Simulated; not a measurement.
# Tl2CoF4: the cost of one run

Program: an electronic-structure code. Level of theory: DFT PBE, scalar-relativistic, plane waves, PAW. These are calculated values, not measurements.

## Step 1: Starting point

Symmetry: I4/mmm, No. 139, tetragonal system. Conventional cell: a = 4.188 Å, b = 4.188 Å, c = 14.050 Å, α = 90.00°, β = 90.00°, γ = 90.00°. Around Tl (site symmetry 4mm) lie 9 F at 2.94 to 2.96 Å. Co (site symmetry 4/mmm) has 6 F at 2.01 to 2.09 Å as nearest neighbours. F (site symmetry 4mm) is surrounded by 1 Co at 2.01 Å. F (site symmetry mmm) is surrounded by 2 Co at 2.09 Å and 4 Tl at 2.94 Å.

Structure file:

```cif
data_structure
_symmetry_space_group_name_H-M 'I4/mmm'
_symmetry_Int_Tables_number 139
_cell_length_a 4.1879
_cell_length_b 4.1879
_cell_length_c 14.0496
_cell_angle_alpha 90.000
_cell_angle_beta 90.000
_cell_angle_gamma 90.000
_cell_volume 246.41
loop_
_atom_site_label
_atom_site_type_symbol
_atom_site_symmetry_multiplicity
_atom_site_Wyckoff_symbol
_atom_site_fract_x
_atom_site_fract_y
_atom_site_fract_z
_atom_site_occupancy
Tl1 Tl 4 e 0.00000 0.00000 0.35266 1
Co1 Co 2 a 0.00000 0.00000 0.00000 1
F1 F 4 e 0.00000 0.00000 0.14315 1
F2 F 4 c 0.00000 0.50000 0.00000 1
```

The structure comes from the Materials Project (structure only).

## Step 2: Ground state at the listed geometry

File input.yaml:

```yaml
crystal:
  lattice:
    - [0.0, -4.187872, 0.0]
    - [4.187872, 0.0, 0.0]
    - [-2.093936, 2.093936, 7.024824]
  atoms:
    - { symbol: Tl, position: [0.352656, 0.352656, 0.705312] }
    - { symbol: Tl, position: [0.647344, 0.647344, 0.294688] }
    - { symbol: Co, position: [0.0, 0.0, 0.0], spin: 3.0 }
    - { symbol: F, position: [0.14315, 0.14315, 0.2863] }
    - { symbol: F, position: [0.85685, 0.85685, 0.7137] }
    - { symbol: F, position: [0.5, 0.0, 0.0] }
    - { symbol: F, position: [0.0, 0.5, 0.0] }
magnetization:
  spin_polarized: true
basis:
  ecutwfc: 420
  fft_grid_basis: typed
kpoints:
  mp_grid: { grid: [6, 6, 6] }
hamiltonian:
  xc: pbe
  pseudopotentials: { kind: paw }
scf:
  occupations: { method: gaussian, width: 0.05 }
output:
  forces: true
  stress: true
  eigenvalues: true
  bader: true
  write_density: true
  volumetric_format: npy
  populations: true
  elf: true
```

Started as:

```bash
$ dft run input.yaml --threads 2 --pin off --max-ram 4096MiB --backend cpu --events-out ev --progress --plain --runs-dir out
```

What time and memory should one allow on 2 threads of Arm Neoverse N1, shared host?

About 9.1 min, with a peak of 1.8 GiB.
